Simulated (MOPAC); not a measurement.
**CH5FNOTa (SMILES [CH3][Ta]([NH2])(=[O])[F]) at PM6**

Aim: the vertical ionisation energy of CH5FNOTa at PM6, from 2 runs. 

The calculation is run with MOPAC 23.2.5.

### 1 The structure to begin with

CH5FNOTa: 10 atoms, total charge 0, spin state singlet. As SMILES, `[CH3][Ta]([NH2])(=[O])[F]`. Geometry: optimised at PM6. This is one conformer, not always the lowest.

Bond lengths: C1–Ta2 2.127 Å, Ta2–N3 1.941 Å, Ta2–O4 1.656 Å, Ta2–F5 1.907 Å, C1–H6 1.093 Å, C1–H7 1.088 Å, C1–H8 1.087 Å, N3–H9 1.009 Å, N3–H10 1.014 Å. Some angles: C1–Ta2–N3 100.3°, C1–Ta2–O4 98.4°, C1–Ta2–F5 113.8°, N3–Ta2–O4 102.0°, N3–Ta2–F5 126.3°, O4–Ta2–F5 112.1°, Ta2–C1–H6 102.9°, Ta2–C1–H7 105.7°, Ta2–C1–H8 106.0°, Ta2–N3–H9 129.3°.

### 2 The harmonic vibrations at PM6

mol.mop reads:

```
PM6 SINGLET THERMO(298,398,100) FORCE AUX(PRECISION=6) THREADS=1
PM6 frequencies
[CH3][Ta]([NH2])(=[O])[F]
C -0.966823 1 -0.061213 1 1.142568 1
Ta 0.154735 1 0.669383 1 -0.510611 1
N 1.286676 1 -0.867085 1 -0.866990 1
O 1.183276 1 1.669449 1 0.317167 1
F -0.892682 1 1.619685 1 -1.790299 1
H -1.507854 1 0.825777 1 1.480873 1
H -0.233399 1 -0.424474 1 1.859087 1
H -1.616336 1 -0.836782 1 0.745047 1
H 2.222577 1 -1.059579 1 -0.543436 1
H 1.050290 1 -1.547143 1 -1.580798 1
```

On the command line:

```bash
$ mopac mol.mop
```

mol.out:

```text
MOPAC v23.2.5
PM6 CALCULATION RESULTS
[...]
           Empirical Formula: C H5 N O Ta F  =    10 atoms
      MOLECULAR POINT GROUP   :   C1
[...]
 DIPOLE           X         Y         Z       TOTAL
 POINT-CHG.    -1.225     3.404    -0.765     3.697
 HYBRID         0.171     0.582     0.407     0.731
 SUM           -1.054     3.986    -0.358     4.138
          GRADIENT NORM =   0.00593
[...]
          ZERO POINT ENERGY      36.124 KCAL/MOL
[...]
 FREQUENCY            76.32         C  1 -- H  6         +34.8% (690.6%)      0.8%
[...]
 FREQUENCY            98.49         C  1 -- H  8         +25.2% (363.7%)     29.9%
[...]
 FREQUENCY          2719.22         C  1 -- H  7         +52.2% ( 74.2%)     98.6%
[...]
 FREQUENCY          2753.02         C  1 -- H  7         +39.6% ( 60.8%)     98.6%
[...]
 FREQUENCY          2811.12         N  3 -- H 10         +60.1% ( 79.1%)     98.7%
[...]
 FREQUENCY          2849.67         N  3 -- H  9         +60.9% ( 76.9%)     98.9%
[...]
   TEMP. (K)   PARTITION FUNCTION   H.O.F.    ENTHALPY  HEAT CAPACITY ENTROPY
                                   KCAL/MOL   CAL/MOLE    CAL/K/MOL  CAL/K/MOL
 298.00  VIB.     0.1414D+03                  3467.0261    21.6786    21.4741
         ROT.     0.1669D+06                   888.2803     2.9808    26.8767
         INT.     0.2359D+08                  4355.3064    24.6594    48.3508
         TRA.     0.3753D+28                  1480.4672     4.9680    42.4111
         TOT.                     -171.982    5835.7735    29.6274    90.7619
 298.00  VIB.     0.1414D+03                  3467.0261    21.6786    21.4741
         ROT.     0.1669D+06                   888.2803     2.9808    26.8767
[...]
           FORCE CONSTANT IN CARTESIAN COORDINATES (Millidynes/A)
    ATOM   CHEMICAL       X               Y               Z
   NUMBER   SYMBOL  FORCE CONSTANT  FORCE CONSTANT  FORCE CONSTANT
      1       C        3.558050        5.769421        5.923775
      2      Ta        3.702914        7.014566       11.538636
      3       N        0.893207        6.195977        5.656693
      4       O        0.740313        1.021563        8.543751
      5       F        0.698835        1.955950        1.691568
      6       H        0.589764        3.801301        0.611835
      7       H        0.646445        1.790608        2.575498
      8       H        0.689751        0.943478        3.413040
      9       H        0.257059        2.063334        3.005169
     10       H        0.279424        1.629782        3.398344
[...]
 * JOB ENDED NORMALLY *
[...]
```

Run time: 0.22 s. Hardware: 1 thread of Arm Neoverse V1, shared host.

### 3 The doublet cation: a single-point energy at PM6

input.mop reads:

```
DISP 1SCF CHARGE=1 PM6 AUX(PRECISION=6) T=10M THREADS=1
CH5FNOTa

C     -0.966823 +1    -0.061213 +1     1.142568 +1
Ta     0.154735 +1     0.669383 +1    -0.510611 +1
N      1.286676 +1    -0.867085 +1    -0.866990 +1
O      1.183276 +1     1.669449 +1     0.317167 +1
F     -0.892682 +1     1.619685 +1    -1.790299 +1
H     -1.507854 +1     0.825777 +1     1.480873 +1
H     -0.233399 +1    -0.424474 +1     1.859087 +1
H     -1.616336 +1    -0.836782 +1     0.745047 +1
H      2.222577 +1    -1.059579 +1    -0.543436 +1
H      1.050290 +1    -1.547143 +1    -1.580798 +1
```

On the command line:

```bash
$ mopac input.mop
```

input.out:

```text
MOPAC v23.2.5
PM6 CALCULATION RESULTS
[...]
           Empirical Formula: C H5 N O Ta F  =    10 atoms
      MOLECULAR POINT GROUP   :   C1
[...]
     SCF FIELD WAS ACHIEVED
[...]
                              SUM =          5.08259 KCAL/MOL = FINAL HEAT OF FORMATION
          TOTAL ENERGY            =      -1259.18581 EV
          ELECTRONIC ENERGY       =      -3438.99164 EV
          CORE-CORE REPULSION     =       2179.80583 EV
          COSMO AREA              =        125.34 SQUARE ANGSTROMS
          COSMO VOLUME            =        116.20 CUBIC ANGSTROMS
          IONIZATION POTENTIAL    =         13.949629 EV
          ALPHA SOMO LUMO (EV)    =        -14.350 -4.220
          BETA  SOMO LUMO (EV)    =        -13.950 -7.209
          NO. OF ALPHA ELECTRONS  =         16
          NO. OF BETA  ELECTRONS  =         15
          MOLECULAR WEIGHT        =        247.0029         POINT GROUP:  C1
[...]
                             CARTESIAN COORDINATES
   1    C       -0.966823000    -0.061213000     1.142568000
   2   Ta        0.154735000     0.669383000    -0.510611000
   3    N        1.286676000    -0.867085000    -0.866990000
   4    O        1.183276000     1.669449000     0.317167000
   5    F       -0.892682000     1.619685000    -1.790299000
   6    H       -1.507854000     0.825777000     1.480873000
   7    H       -0.233399000    -0.424474000     1.859087000
   8    H       -1.616336000    -0.836782000     0.745047000
   9    H        2.222577000    -1.059579000    -0.543436000
  10    H        1.050290000    -1.547143000    -1.580798000
           Empirical Formula: C H5 N O Ta F  =    10 atoms
[...]
              NET ATOMIC CHARGES AND DIPOLE CONTRIBUTIONS
  ATOM NO.   TYPE          CHARGE      No. of ELECS.   s-Pop       p-Pop       d-Pop
    1          C          -0.255988        4.2560     1.13428     3.12171
    2         Ta           1.185027        3.8150     0.78786     0.01040     3.01671
    3          N          -0.424134        5.4241     1.51234     3.91179
    4          O          -0.114641        6.1146     1.77234     4.34230
    5          F          -0.417073        7.4171     1.95192     5.46515
    6          H           0.195070        0.8049     0.80493
    7          H           0.194386        0.8056     0.80561
    8          H           0.186638        0.8134     0.81336
    9          H           0.224517        0.7755     0.77548
   10          H           0.226199        0.7738     0.77380
 DIPOLE           X         Y         Z       TOTAL
 POINT-CHG.     0.337    -4.872     4.645     6.739
 HYBRID         0.151    -0.505    -0.475     0.710
 SUM            0.489    -5.377     4.170     6.822
[...]
                    (S**2)  =    0.773133
[...]
 * JOB ENDED NORMALLY *
[...]
```

Run time: 0.06 s. Hardware: 1 thread of Arm Neoverse V1, shared host.

### 4 Outcome

At PM6:

| quantity | value |
| --- | --- |
| run 2, PM6: heat of formation | -172.0 kcal/mol |
| run 2, PM6: lowest harmonic wavenumber | 76 cm⁻¹ |
| run 2, PM6: highest harmonic wavenumber | 2850 cm⁻¹ |
| run 2, PM6: zero-point energy | 151.1 kJ/mol |
| doublet cation: total energy | -46.27423 Eh |
| doublet cation: HOMO energy (over α and β) | -13.95 eV |
| doublet cation: LUMO energy (over α and β) | -7.21 eV |
| doublet cation: heat of formation | 5.1 kcal/mol |
| doublet cation: ⟨S²⟩ | 0.773 |
| vertical ionisation energy (to the doublet cation) | 7.678 eV |

What this shows: Removing an electron at fixed nuclei costs 7.68 eV (741 kJ/mol). All 24 modes (run 2, PM6) are real, so the shape is a minimum at this level.
